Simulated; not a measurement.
# Cis-NiMe2(NCMe)2 (C₆H₁₂N₂Ni): reading failed and doubtful runs

1 input was typed for cis-NiMe2(NCMe)2 (C₆H₁₂N₂Ni). Each is run as it stands; the log then has to tell whether the result can be used.

Computed with an electronic-structure code, Gaussian basis. Level: the settings change from run to run.

2 further runs of the same task are left out: 2 set aside as unsound or not needed.

### 1 The molecule

An earlier r2SCAN-D4/def2-SVP relaxation fixed the geometry.

21 atoms, charge 0, spin multiplicity 1.

Atoms are counted from 1 here; the program's logs count them from 0.

Bond lengths: Ni1–C2 1.928 Å, Ni1–C6 1.929 Å, Ni1–N10 1.847 Å, Ni1–N16 1.845 Å, C2–H3 1.107 Å, C2–H4 1.103 Å, C2–H5 1.106 Å, C6–H7 1.101 Å, C6–H8 1.105 Å, C6–H9 1.107 Å, N10–C11 1.166 Å, C11–C12 1.449 Å, C12–H13 1.101 Å, C12–H14 1.102 Å, C12–H15 1.102 Å, N16–C17 1.166 Å, C17–C18 1.449 Å, C18–H19 1.101 Å and more. Angles: C2–Ni1–C6 85.7°, C2–Ni1–N10 175.2°, C2–Ni1–N16 90.8°, C6–Ni1–N10 90.3°, C6–Ni1–N16 175.7°, N10–Ni1–N16 93.3°, Ni1–C2–H3 108.6°, Ni1–C2–H4 113.4°, Ni1–C2–H5 110.8°, H3–C2–H4 107.4°, H3–C2–H5 108.0°, H4–C2–H5 108.5°, Ni1–C6–H7 114.5°, Ni1–C6–H8 110.3°, Ni1–C6–H9 107.8°, H7–C6–H8 108.5°, H7–C6–H9 107.6°, H8–C6–H9 107.9° and more.

Coordinates:

```xyz
21
charge 0, multiplicity 1
Ni    0.62430    0.62606   -0.03279
C     2.54143    0.71885   -0.21630
H     2.98463    0.86387    0.78745
H     2.88000    1.55454   -0.85076
H     2.94189   -0.22288   -0.63467
C     0.68342    2.55248    0.03684
H     1.60665    2.96520    0.47341
H    -0.17974    2.94233    0.60700
H     0.60482    2.93114   -1.00059
N    -1.21941    0.66905    0.06404
C    -2.38239    0.75166    0.07976
C    -3.82467    0.88814    0.08461
H    -4.30965   -0.09894    0.03416
H    -4.15598    1.48403   -0.78075
H    -4.16071    1.39521    1.00292
N     0.68832   -1.21833   -0.03338
C     0.78455   -2.37962    0.00949
C     0.94027   -3.81833    0.07837
H    -0.03986   -4.31313    0.15949
H     1.54511   -4.09681    0.95610
H     1.44701   -4.19448   -0.82440
```

### 2 Try 1

The input, in.yaml:

```yaml
crystal:
  periodic: [false, false, false]
  atoms:
    - {symbol: Ni, position_ang: [0.624298, 0.626061, -0.032790]}
    - {symbol: C, position_ang: [2.541435, 0.718851, -0.216303]}
    - {symbol: H, position_ang: [2.984635, 0.863869, 0.787451]}
    - {symbol: H, position_ang: [2.879998, 1.554536, -0.850765]}
    - {symbol: H, position_ang: [2.941888, -0.222876, -0.634668]}
    - {symbol: C, position_ang: [0.683418, 2.552476, 0.036843]}
    - {symbol: H, position_ang: [1.606652, 2.965204, 0.473410]}
    - {symbol: H, position_ang: [-0.179738, 2.942327, 0.606999]}
    - {symbol: H, position_ang: [0.604824, 2.931139, -1.000585]}
    - {symbol: N, position_ang: [-1.219406, 0.669048, 0.064040]}
    - {symbol: C, position_ang: [-2.382389, 0.751657, 0.079758]}
    - {symbol: C, position_ang: [-3.824670, 0.888136, 0.084607]}
    - {symbol: H, position_ang: [-4.309651, -0.098943, 0.034157]}
    - {symbol: H, position_ang: [-4.155982, 1.484029, -0.780745]}
    - {symbol: H, position_ang: [-4.160710, 1.395207, 1.002917]}
    - {symbol: N, position_ang: [0.688320, -1.218328, -0.033379]}
    - {symbol: C, position_ang: [0.784547, -2.379617, 0.009487]}
    - {symbol: C, position_ang: [0.940267, -3.818335, 0.078367]}
    - {symbol: H, position_ang: [-0.039860, -4.313131, 0.159495]}
    - {symbol: H, position_ang: [1.545113, -4.096806, 0.956105]}
    - {symbol: H, position_ang: [1.447013, -4.194482, -0.824401]}
basis:
  gaussian: {orbitals: def2-TZVP}
hamiltonian: {xc: {name: B2PLYP}, dispersion: rvv10}
scf: {omitted_lower_state_checks: [starts]}
output: {forces: true}
```

Started as:

```
$ dft run in.yaml --threads 4 --pin off --events-out ev --progress --plain --max-ram 9574MiB
```

Log:

```text
Error: invalid value for `hamiltonian.dispersion`: this functional's text states its nonlocal part
```

It took 0.05 s on 4 threads of AMD EPYC 7R13, shared host.

Diagnosis: The program refused the input. The dispersion term doesn't go with the functional. Fix: leave the dispersion key out, or pick one that has parameters for this functional.

### 3 How the tries ended

| try | level | ended | cause | time |
| --- | --- | --- | --- | --- |
| 1 | B2PLYP/def2-TZVP | refused | the dispersion term doesn't go with the functional | 0.05 s |

In words: 1 refused. A refusal costs next to no computing time.
